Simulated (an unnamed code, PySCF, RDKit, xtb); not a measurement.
# Which structure has the formula C2H5BeBr?

Task: start from the formula C2H5BeBr, draw up candidate structures, narrow them down in stages, and characterise the one that lies lowest at 298.15 K.

Plan: many cheap relaxations first (GFN2-xTB), then density-functional screening, relaxation at B3LYP-D3(BJ)/def2-SVP, vibrations and a final energy. The numbers are computed, not measured.

7 further runs of the same task are left out: 7 set aside as unsound or not needed.

### Step 1. Possible bonding patterns

A program enumerates the bonding patterns with one Lewis structure each (two rings at most, one unusual centre or charged pair), with their diastereomers. O–O, O–halogen and N–halogen bonds and N–N–N chains are not drawn. That gives 5 candidates.

| label | SMILES | spin |
| --- | --- | --- |
| c301 | [BeH][CH2]CBr | singlet |
| c631 | [BeH][C@H](C)Br | singlet |
| c659 | C[CH2][Be][Br] | singlet |
| c751 | [CH2+][Be-]([CH3])[Br] | singlet |
| c778 | [CH3][Be][CH2]Br | singlet |

Candidates are built by distance geometry, with a force field where one applies, in up to four conformers (letters a to d). 6 starts with atoms placed at random are added, to find patterns that the rules miss.

### Step 2. Cheap relaxation of all starts

All 12 starts are relaxed the same way. One of them, c631a (enumerated, embedded by distance geometry and UFF), in full:

The input, start.xyz:

```xyz
9
c631a
C     -0.411064    -0.114532     0.547283
C     -1.228647     0.361165    -0.647066
Be    -1.256319    -0.864614     1.494538
Br     0.966897    -1.355235    -0.042319
H     -1.828671    -1.270354     1.990176
H      0.050693     0.746938     1.066069
H     -1.717412    -0.518030    -1.152275
H     -2.022456     1.070253    -0.305457
H     -0.587285     0.913271    -1.333650
```

Command:

```sh
xtb start.xyz --gfn 2 --opt
```

Log, shortened:

```text
* xtb version 6.7.1
[...]
          :  # basis functions                  27          :
[...]
          :  # electrons                        22          :
[...]
          :  Hamiltonian                  GFN2-xTB          :
[...]
          :  net charge                          0          :
          :  unpaired electrons                  0          :
[...]
   *** convergence criteria satisfied after 21 iterations ***
[...]
   *** GEOMETRY OPTIMIZATION CONVERGED AFTER 18 ITERATIONS ***
[...]
   *** convergence criteria satisfied after 3 iterations ***
[...]
         ::                     SUMMARY                     ::
         :::::::::::::::::::::::::::::::::::::::::::::::::::::
         :: total energy             -11.604062028958 Eh    ::
         :: gradient norm              0.000727428684 Eh/a0 ::
         :: HOMO-LUMO gap              4.320580298857 eV    ::
         ::.................................................::
         :: SCC energy               -11.711901309704 Eh    ::
         :: -> isotropic ES           -0.036270225100 Eh    ::
         :: -> anisotropic ES          0.001918235222 Eh    ::
         :: -> anisotropic XC         -0.010725417974 Eh    ::
         :: -> dispersion             -0.004642329184 Eh    ::
         :: repulsion energy           0.107839280746 Eh    ::
         :: add. restraining           0.000000000000 Eh    ::
         :: total charge              -0.000000000000 e     ::
         :::::::::::::::::::::::::::::::::::::::::::::::::::::
[...]
        11        2.0000           -0.3929627             -10.6931 (HOMO)
        12                         -0.2341843              -6.3725 (LUMO)
[...]
     #   Z          covCN         q      C6AA      α(0)
     1   6          3.640    -0.125    23.307     6.943
     2   6          3.797    -0.081    22.057     6.687
     3   4          2.511     0.539    13.328     8.428
     4  35          1.730    -0.263   192.448    22.368
     5   1          0.886    -0.198    10.704     5.121
     6   1          0.925     0.031     2.576     2.510
     7   1          0.925     0.023     2.686     2.563
     8   1          0.924     0.041     2.433     2.440
     9   1          0.924     0.034     2.532     2.489
[...]
     #   Z sym  total        # sym  WBO       # sym  WBO       # sym  WBO
 ---------------------------------------------------------------------------
     1   6      3.661 --     2      1.042     6      0.977     4      0.873
                             3      0.751
     2   6      3.997 --     1      1.042     7      0.990     9      0.981
                             8      0.968
     3   4      1.975 --     5      0.953     1      0.751     4      0.258
     4  35      1.181 --     1      0.873     3      0.258
     5   1      0.961 --     3      0.953
     6   1      0.999 --     1      0.977
     7   1      0.999 --     2      0.990
     8   1      0.998 --     2      0.968
     9   1      0.999 --     2      0.981
 ---------------------------------------------------------------------------
[...]
molecular dipole:
                 x           y           z       tot (Debye)
 q only:       -0.710       0.353       0.399
   full:       -0.254       0.820      -0.218       2.252
molecular quadrupole (traceless):
[...]
          | TOTAL ENERGY              -11.604062028958 Eh   |
          | GRADIENT NORM               0.000727428684 Eh/α |
          | HOMO-LUMO GAP               4.320580298857 eV   |
           -------------------------------------------------
[...]
```

### Step 3. What the search left

10 of the 12 relaxations converged; 1 ended on a minimum already found. 9 distinct structures remain:

| label | start | SMILES after | spin | energy (kcal/mol) | note |
| --- | --- | --- | --- | --- | --- |
| c659a | drawn | C[CH2][Be][Br] | singlet | 0.0 |  |
| c631a | drawn | [CH3][CH]1[BeH][Br]1 ‡ | singlet | 13.5 | bonds changed |
| c301a | drawn | [BeH]1[CH2][CH2][Br]1 ‡ | singlet | 15.6 | bonds changed |
| c301b | drawn | [BeH][CH2]CBr | singlet | 32.5 |  |
| c127 | random and drawn | [CH3][Be]1[CH2][Br]1 ‡ | singlet | 44.2 |  |
| c714 | random | [CH2][CH][BeH][BrH] ‡ | singlet | 47.5 |  |
| c430 | random | [BeH2]1[CH][CH]1.[BrH] ‡ | singlet | 63.3 | fell apart |
| c338 | random | [BeH2][Br]1[C][CH]1.[H][H] ‡ | singlet | 115.3 | fell apart |
| c468 | random | [CH3][Be]1[CH][Br]1.[H] ‡ | singlet | 134.8 | loosely bound |

‡ marks the bonded skeleton alone, with all bonds drawn single: no Lewis structure was assigned that passes a check against the bond lengths.

### Step 4. Second filter: single points

A choice of the minima (the low ones first, few conformers of a pattern, up to a cap) and the lowest that fell apart get a single point at r2SCAN-D4/def2-SVP on the tight-binding geometry, and one at HF/STO-3G for comparison. The lowest singlets are also tried as triplets at the same geometry (label ending in t). The first, c659a:

The input, input.yaml:

```yaml
crystal:
  periodic: [false, false, false]
  atoms:
    - {symbol: C, position_ang: [-0.631961, -0.456507, 1.200222]}
    - {symbol: C, position_ang: [-0.888919, 0.530855, 0.042185]}
    - {symbol: Be, position_ang: [-1.394709, -0.215677, -1.434584]}
    - {symbol: Br, position_ang: [-1.931943, -1.121492, -3.073945]}
    - {symbol: H, position_ang: [-1.537534, -0.997296, 1.464182]}
    - {symbol: H, position_ang: [-0.291069, 0.078127, 2.086794]}
    - {symbol: H, position_ang: [0.129898, -1.186069, 0.935871]}
    - {symbol: H, position_ang: [0.031897, 1.113265, -0.070253]}
    - {symbol: H, position_ang: [-1.601282, 1.269082, 0.425150]}
basis:
  gaussian:
    orbitals: def2-SVP
scf:
  lower_state_search: "off"
hamiltonian:
  xc: {name: r2SCAN}
  dispersion: d4
```

Command:

```sh
dft run input.yaml --threads 2 --pin off --max-ram 4350MiB --events-out events.jsonl --progress --plain --runs-dir runs
```

Log, shortened:

```text
Warning: RAYON_NUM_THREADS=2 ignored (pool sized by the plan → 2); use --threads N
Functional definition: r2SCAN
  name "r2SCAN"
[...]
1085 factors; their error is unknown
[...]
mean field -72592.65130283 eV, -2667.7307303125 hartree, gradient 6.3e-6 eV, S^2 0.000000; 0 other end points of the search recorded, 0 dependent functions left out
reference -72592.65131437 eV, -2667.7307307367 hartree; 28, 28 occupied and 66, 66 virtual orbitals, 1085 factors
Total energy: -72592.68634289 eV, -2667.7320180110 hartree
Checks for a lower state left out: stability, starts, cluster_reference, orbital_swaps, neighbouring_geometries, increment
```

It took 1.5 s on 2 threads of Arm Neoverse V2, shared host.

Relative energies in kcal/mol, each column from its lowest structure that stays in one piece:

| label | SMILES | spin | GFN2-xTB | HF/STO-3G | r2SCAN-D4/def2-SVP |
| --- | --- | --- | --- | --- | --- |
| c659a | C[CH2][Be][Br] | singlet | 0.0 | 0.0 | 0.0 |
| c631a | [CH3][CH]1[BeH][Br]1 ‡ | singlet | 13.5 | 55.6 | 53.4 |
| c301b | [BeH][CH2]CBr | singlet | 32.5 | 70.0 | 54.7 |
| c301a | [BeH]1[CH2][CH2][Br]1 ‡ | singlet | 15.6 | 57.9 | 58.5 |
| c430 | [BeH2]1[CH][CH]1.[BrH] ‡ | singlet | 63.3 | 163.2 | 121.4 |
| c659at | C[CH2][Be][Br] | triplet | – | – | 135.8 |
| c631at | [CH3][CH]1[BeH][Br]1 ‡ | triplet | – | – | 154.1 |
| c301bt | [BeH][CH2]CBr | triplet | – | – | 165.4 |

‡ marks the bonded skeleton alone, with all bonds drawn single: no Lewis structure was assigned that passes a check against the bond lengths.

### Step 5. Relaxing the best candidates

3 candidates are relaxed at B3LYP-D3(BJ)/def2-SVP (chosen among the lowest in one piece). The first, c659a:

input.yaml, as its differences from that of step 4:

```diff
@@ -15,6 +15,8 @@
     orbitals: def2-SVP
+relax:
+  f_tol: 0.003
+hamiltonian:
+  xc: {name: B3LYP}
+  dispersion: d3bj
 scf:
-  lower_state_search: "off"
-hamiltonian:
-  xc: {name: r2SCAN}
-  dispersion: d4
+  lower_state_search: off
```

Command:

```sh
dft run input.yaml --threads 2 --pin off --max-ram 4350MiB --events-out events.jsonl --progress --plain --runs-dir runs
```

Log, shortened:

```text
Warning: RAYON_NUM_THREADS=2 ignored (pool sized by the plan → 2); use --threads N
[...]
Functional definition: B3LYP
  name "B3LYP"
[...]
1060 factors; integrals over basis functions are off by at most 3.1e-4 eV
[...]
mean field -72595.66972965 eV, -2667.8416554524 hartree, gradient 5.4e-6 eV, S^2 0.000000; 0 other end points of the search recorded, 0 dependent functions left out
[...]
reference -72595.66997419 eV, -2667.8416644391 hartree; 28, 28 occupied and 66, 66 virtual orbitals, 1060 factors
relax step   1: F+E_penalty+E_count = -72595.95416420 eV  Δ(F+E_penalty+E_count) = +0.000e0 eV  max|allowed force component| = 9.997e-1 eV/Å  Δτ_max = 0.0000 Å  (14 SCF iters, accepted)
[...]
relax step   6: F+E_penalty+E_count = -72596.03667645 eV  Δ(F+E_penalty+E_count) = -9.890e-5 eV  max|allowed force component| = 5.791e-3 eV/Å  Δτ_max = 0.0046 Å  (13 SCF iters, accepted)
[...]
Atom 0 at    -0.623903    -0.455603     1.227606 Å, force    -0.000132    -0.000116    -0.000493 eV/Å
Atom 1 at    -0.883739     0.494907     0.040485 Å, force     0.000094     0.000111     0.000390 eV/Å
Atom 2 at    -1.375702    -0.206728    -1.397300 Å, force    -0.000010     0.000097    -0.000137 eV/Å
Atom 3 at    -1.954326    -1.027287    -3.091215 Å, force    -0.000074    -0.000083     0.000096 eV/Å
Atom 4 at    -1.526638    -1.027982     1.498485 Å, force    -0.000014    -0.000026    -0.000118 eV/Å
Atom 5 at    -0.303702     0.088714     2.132302 Å, force    -0.000012     0.000198     0.000246 eV/Å
Atom 6 at     0.165017    -1.190942     0.997806 Å, force     0.000088     0.000081     0.000027 eV/Å
Atom 7 at     0.029607     1.089519    -0.163363 Å, force    -0.000093    -0.000145     0.000060 eV/Å
Atom 8 at    -1.642236     1.249690     0.330816 Å, force     0.000154    -0.000117    -0.000072 eV/Å
Dipole moment:     0.059387     0.099238     0.169064 e Å
Checks for a lower state left out: stability, starts, cluster_reference, orbital_swaps, neighbouring_geometries, increment
```

Run time: 11 s. Hardware: 2 threads of Arm Neoverse V2, shared host.

Energy change by step (eV): 0.0000, -0.0760, -0.0812, -0.0820, -0.0824, -0.0825, -0.0825.

After the run. Bond lengths: C1–C2 1.543 Å, C2–Be3 1.674 Å, Be3–Br4 1.969 Å, C1–H5 1.103 Å, C1–H6 1.103 Å, C1–H7 1.103 Å, C2–H8 1.109 Å, C2–H9 1.109 Å. Some angles: C1–C2–Be3 116.9°, C2–Be3–Br4 179.8°, C1–C2–H8 109.5°, C1–C2–H9 109.5°, Be3–C2–H8 108.0°, Be3–C2–H9 108.0°, C2–C1–H5 111.8°, C2–C1–H6 112.1°, C2–C1–H7 111.8°, H8–C2–H9 104.3°.

### Step 6. After refinement

| label | spin | r2SCAN-D4/def2-SVP (kcal/mol) | B3LYP-D3(BJ)/def2-SVP, relaxed (kcal/mol) | time |
| --- | --- | --- | --- | --- |
| c659a | singlet | 0.0 | 0.0 | 11 s |
| c631a | singlet | 53.4 | 49.6 | 20 s |
| c301b | singlet | 54.7 | 53.2 | 11 s |

c659a: Bond lengths: C1–C2 1.543 Å, C2–Be3 1.674 Å, Be3–Br4 1.969 Å, C1–H5 1.103 Å, C1–H6 1.103 Å, C1–H7 1.103 Å, C2–H8 1.109 Å, C2–H9 1.109 Å. Some angles: C1–C2–Be3 116.9°, C2–Be3–Br4 179.8°, C1–C2–H8 109.5°, C1–C2–H9 109.5°, Be3–C2–H8 108.0°, Be3–C2–H9 108.0°, C2–C1–H5 111.8°, C2–C1–H6 112.1°, C2–C1–H7 111.8°, H8–C2–H9 104.3°.

c631a: Bond lengths: C1–C2 1.511 Å, C1–Be3 1.686 Å, C1–Br4 2.090 Å, Be3–H5 1.328 Å, C1–H6 1.100 Å, C2–H7 1.100 Å, C2–H8 1.105 Å, C2–H9 1.102 Å. Some angles: C2–C1–Be3 125.5°, C2–C1–Br4 110.2°, Be3–C1–Br4 81.1°, C1–C2–H7 112.6°, C1–C2–H8 107.3°, C1–C2–H9 113.2°, C2–C1–H6 111.7°, Be3–C1–H6 117.8°, Br4–C1–H6 101.7°, C1–Be3–H5 172.4°.

c301b: Bond lengths: C1–C2 1.514 Å, C1–Be3 1.691 Å, C2–Br4 1.995 Å, Be3–H5 1.328 Å, C1–H6 1.108 Å, C1–H7 1.108 Å, C2–H8 1.098 Å, C2–H9 1.098 Å. Some angles: C1–C2–Br4 113.3°, C2–C1–Be3 116.0°, C1–C2–H8 113.1°, C1–C2–H9 113.1°, Br4–C2–H8 103.9°, Br4–C2–H9 103.9°, C2–C1–H6 109.6°, C2–C1–H7 109.6°, Be3–C1–H6 108.0°, Be3–C1–H7 107.9°.

### Step 7. Are they minima? Harmonic frequencies

The lowest few in one piece go on as finalists. Harmonic vibrations at B3LYP-D3(BJ)/def2-SVP test each finalist and give the zero-point energy and the thermal terms. The first, c659a:

The input, input.yaml:

```yaml
crystal:
  periodic: [false, false, false]
  atoms:
    - {symbol: C, position_ang: [-0.623903, -0.455603, 1.227606]}
    - {symbol: C, position_ang: [-0.883739, 0.494907, 0.040485]}
    - {symbol: Be, position_ang: [-1.375702, -0.206728, -1.397300]}
    - {symbol: Br, position_ang: [-1.954326, -1.027287, -3.091215]}
    - {symbol: H, position_ang: [-1.526638, -1.027982, 1.498485]}
    - {symbol: H, position_ang: [-0.303702, 0.088714, 2.132302]}
    - {symbol: H, position_ang: [0.165017, -1.190942, 0.997806]}
    - {symbol: H, position_ang: [0.029607, 1.089519, -0.163363]}
    - {symbol: H, position_ang: [-1.642236, 1.249690, 0.330816]}
basis:
  gaussian: {orbitals: def2-SVP}
phonons: {}
hamiltonian: {xc: {name: B3LYP}, dispersion: d3bj}
scf: {lower_state_search: off}
```

Command:

```sh
dft run input.yaml --threads 2 --pin off --max-ram 4350MiB --events-out events.jsonl --progress --plain --runs-dir runs
```

Log, shortened:

```text
Warning: RAYON_NUM_THREADS=2 ignored (pool sized by the plan → 2); use --threads N
[... 2 set-up lines as earlier in the session ...]
[...]
1060 factors; integrals over basis functions are off by at most 3.1e-4 eV
[...]
mean field -72595.75203331 eV, -2667.8446800561 hartree, gradient 5.7e-6 eV, S^2 0.000000; 0 other end points of the search recorded, 0 dependent functions left out
[...]
reference -72595.75227856 eV, -2667.8446890687 hartree; 28, 28 occupied and 66, 66 virtual orbitals, 1060 factors
[...]
1060 factors; integrals over basis functions are off by at most 3.1e-4 eV
mean field -72595.75187335 eV, -2667.8446741775 hartree, gradient 9.1e-7 eV, S^2 0.000000; 0 other end points of the search recorded, 0 dependent functions left out
[...]
reference -72595.75211861 eV, -2667.8446831907 hartree; 28, 28 occupied and 66, 66 virtual orbitals, 1060 factors
[...]
Atom 2 at    -1.375702    -0.206728    -1.397300 Å, force    -0.000022     0.000064    -0.000158 eV/Å
Atom 3 at    -1.954326    -1.027287    -3.091215 Å, force    -0.000064    -0.000061     0.000117 eV/Å
Atom 4 at    -1.526638    -1.027982     1.498485 Å, force     0.000012    -0.000015    -0.000114 eV/Å
Atom 5 at    -0.303702     0.088714     2.132302 Å, force    -0.000011     0.000200     0.000248 eV/Å
Atom 6 at     0.165017    -1.190942     0.997806 Å, force     0.000084     0.000086     0.000031 eV/Å
Atom 7 at     0.029607     1.089519    -0.163363 Å, force    -0.000066    -0.000132     0.000060 eV/Å
Atom 8 at    -1.642236     1.249690     0.330816 Å, force     0.000163    -0.000127    -0.000076 eV/Å
Dipole moment:     0.059387     0.099239     0.169064 e Å
Vibrations: 98.62 150.58 276.41 330.06 436.15 614.11 924.86 953.91 979.71 1071.48 1240.29 1259.16 1396.71 1414.70 1474.37 1485.11 2987.44 3016.97 3023.46 3087.56 3096.47 cm⁻¹, zero-point energy 1.817493 eV
Checks for a lower state left out: stability, starts, cluster_reference, orbital_swaps, neighbouring_geometries, increment
```

Wall time 67 s (2 threads of Arm Neoverse V2, shared host).

### Step 8. Thermal terms of the finalists

At 298.15 K and 1 atm, ideal gas, rigid rotor and harmonic oscillator:

| label | SMILES | spin | point group | lowest mode (cm⁻¹) | zero-point (kcal/mol) | G − E (kcal/mol) |
| --- | --- | --- | --- | --- | --- | --- |
| c659a | C[CH2][Be][Br] | singlet | Cs | 99 | 41.9 | 23.0 |
| c631a | [CH3][CH]1[BeH][Br]1 ‡ | singlet | C1 | 154 | 39.4 | 20.4 |
| c301b | [BeH][CH2]CBr | singlet | Cs | 103 | 39.6 | 21.0 |

Chiral structures get −RT ln 2 for their mirror image.

‡ marks the bonded skeleton alone, with all bonds drawn single: no Lewis structure was assigned that passes a check against the bond lengths.

### Step 9. The final energy

Each finalist gets a single point at CCSD(T)/def2-TZVP.

c659a, CCSD(T)/def2-TZVP:

input.yaml, as its differences from that of step 7:

```diff
@@ -13,5 +13,6 @@
 basis:
-  gaussian: {orbitals: def2-SVP}
-phonons: {}
-hamiltonian: {xc: {name: B3LYP}, dispersion: d3bj}
-scf: {lower_state_search: off}
+  gaussian:
+    orbitals: def2-TZVP
+correlation:
+  method: ccsd_t
+  frozen_orbitals: {Br: 9, C: 1, H: 0, Be: 0}
```

Command:

```sh
dft run input.yaml --threads 2 --pin off --max-ram 4350MiB --events-out events.jsonl --progress --plain --runs-dir runs
```

Log, shortened:

```text
Warning: RAYON_NUM_THREADS=2 ignored (pool sized by the plan → 2); use --threads N
Functional definition: HF
  name "HF"
[...]
1122 factors; integrals over basis functions are off by at most 1.2e-3 eV
[...]
mean field -72540.22300286 eV, -2665.8040258260 hartree, gradient 2.6e-6 eV, S^2 0.000000; 0 other end points of the search recorded, 0 dependent functions left out
11 core orbitals not correlated: weight in the atoms' cores, before any rotation towards them, 1.000 or more for the frozen orbitals, at most 0.000 for the correlated occupied ones
reference -72540.22300286 eV, -2665.8040258260 hartree; 17, 17 occupied and 131, 131 virtual orbitals, 1122 factors
second order -18.52793517 eV of doubles, -0.00000000 eV of singles
cycle   1  -19.13278827 eV  change   -6.0e-1 eV  update   7.7e-2
[...]
cycle   8  -19.60604562 eV  change   -9.8e-6 eV  update   2.5e-5
perturbative correction -0.66509011 eV, -0.0244416107 hartree
Total energy: -72560.49413859 eV, -2666.5489763237 hartree
```

Run time: 43 s. Hardware: 2 threads of Arm Neoverse V2, shared host; peak memory 1.3 GiB.

### Step 10. c631a at CCSD(T)/def2-TZVP

The input, input.yaml:

```yaml
basis:
  gaussian:
    orbitals: def2-TZVP
crystal:
  periodic: [false, false, false]
  atoms:
    - {symbol: C, position_ang: [-0.564818, 0.084146, 0.522338]}
    - {symbol: C, position_ang: [-1.219800, 0.498489, -0.775198]}
    - {symbol: Be, position_ang: [-1.160123, -1.072557, 1.594586]}
    - {symbol: Br, position_ang: [0.832730, -1.430792, 0.174940]}
    - {symbol: H, position_ang: [-1.762851, -1.871697, 2.467248]}
    - {symbol: H, position_ang: [0.070854, 0.883711, 0.930087]}
    - {symbol: H, position_ang: [-1.775631, -0.324568, -1.249081]}
    - {symbol: H, position_ang: [-1.946794, 1.296050, -0.536487]}
    - {symbol: H, position_ang: [-0.507830, 0.906078, -1.511131]}
correlation:
  method: ccsd_t
  frozen_orbitals: {Br: 9, C: 1, H: 0, Be: 0}
```

Command:

```sh
dft run input.yaml --threads 2 --pin off --max-ram 4350MiB --events-out events.jsonl --progress --plain --runs-dir runs
```

Log, shortened:

```text
Warning: RAYON_NUM_THREADS=2 ignored (pool sized by the plan → 2); use --threads N
[... 2 set-up lines as earlier in the session ...]
[...]
1126 factors; integrals over basis functions are off by at most 1.1e-3 eV
[...]
mean field -72537.86261453 eV, -2665.7172831547 hartree, gradient 3.4e-6 eV, S^2 0.000000; 0 other end points of the search recorded, 0 dependent functions left out
11 core orbitals not correlated: weight in the atoms' cores, before any rotation towards them, 1.000 or more for the frozen orbitals, at most 0.000 for the correlated occupied ones
reference -72537.86261453 eV, -2665.7172831547 hartree; 17, 17 occupied and 131, 131 virtual orbitals, 1126 factors
second order -18.63315501 eV of doubles, -0.00000000 eV of singles
cycle   1  -19.16043010 eV  change   -5.3e-1 eV  update   9.2e-2
[...]
cycle   9  -19.72387829 eV  change   -8.0e-6 eV  update   2.1e-5
perturbative correction -0.72170919 eV, -0.0265223235 hartree
Total energy: -72558.30820201 eV, -2666.4686446360 hartree
```

Run time: 45 s. Hardware: 2 threads of Arm Neoverse V2, shared host; peak memory 1.3 GiB.

### Step 11. Free energies and the winner

Energies in kcal/mol from c659a; G adds the thermal terms to the CCSD(T)/def2-TZVP energy. The columns left of the relaxed level are at the tight-binding geometries.

| label | SMILES | spin | GFN2-xTB | HF/STO-3G | r2SCAN-D4/def2-SVP | B3LYP-D3(BJ)/def2-SVP | HF/def2-TZVP | MP2/def2-TZVP | CCSD(T)/def2-TZVP | G | share at equilibrium | T1 |
| --- | --- | --- | --- | --- | --- | --- | --- | --- | --- | --- | --- | --- |
| c659a | C[CH2][Be][Br] | singlet | 0.0 | 0.0 | 0.0 | 0.0 | 0.0 | 0.0 | 0.0 | 0.0 | 100.0 % | 0.008 |
| c631a | [CH3][CH]1[BeH][Br]1 ‡ | singlet | 13.5 | 55.6 | 53.4 | 49.6 | 54.4 | 52.0 | 50.4 | 47.8 | < 0.1 % | 0.010 |
| c301b | [BeH][CH2]CBr | singlet | 32.5 | 70.0 | 54.7 | 53.2 | 56.3 | 53.7 | 52.8 | 50.8 | < 0.1 % | 0.008 |

‡ marks the bonded skeleton alone, with all bonds drawn single: no Lewis structure was assigned that passes a check against the bond lengths.

Lowest found: c659a, `C[CH2][Be][Br]`, a singlet of point group Cs. Bond lengths: C1–C2 1.543 Å, C2–Be3 1.674 Å, Be3–Br4 1.969 Å, C1–H5 1.103 Å, C1–H6 1.103 Å, C1–H7 1.103 Å, C2–H8 1.109 Å, C2–H9 1.109 Å. Some angles: C1–C2–Be3 116.9°, C2–Be3–Br4 179.8°, C1–C2–H8 109.5°, C1–C2–H9 109.5°, Be3–C2–H8 108.0°, Be3–C2–H9 108.0°, C2–C1–H5 111.8°, C2–C1–H6 112.1°, C2–C1–H7 111.8°, H8–C2–H9 104.3°.

```xyz
9

C    -0.6239   -0.4556    1.2276
C    -0.8837    0.4949    0.0405
Be   -1.3757   -0.2067   -1.3973
Br   -1.9543   -1.0273   -3.0912
H    -1.5266   -1.0280    1.4985
H    -0.3037    0.0887    2.1323
H     0.1650   -1.1909    0.9978
H     0.0296    1.0895   -0.1634
H    -1.6422    1.2497    0.3308
```

[end of part 1 of 2]
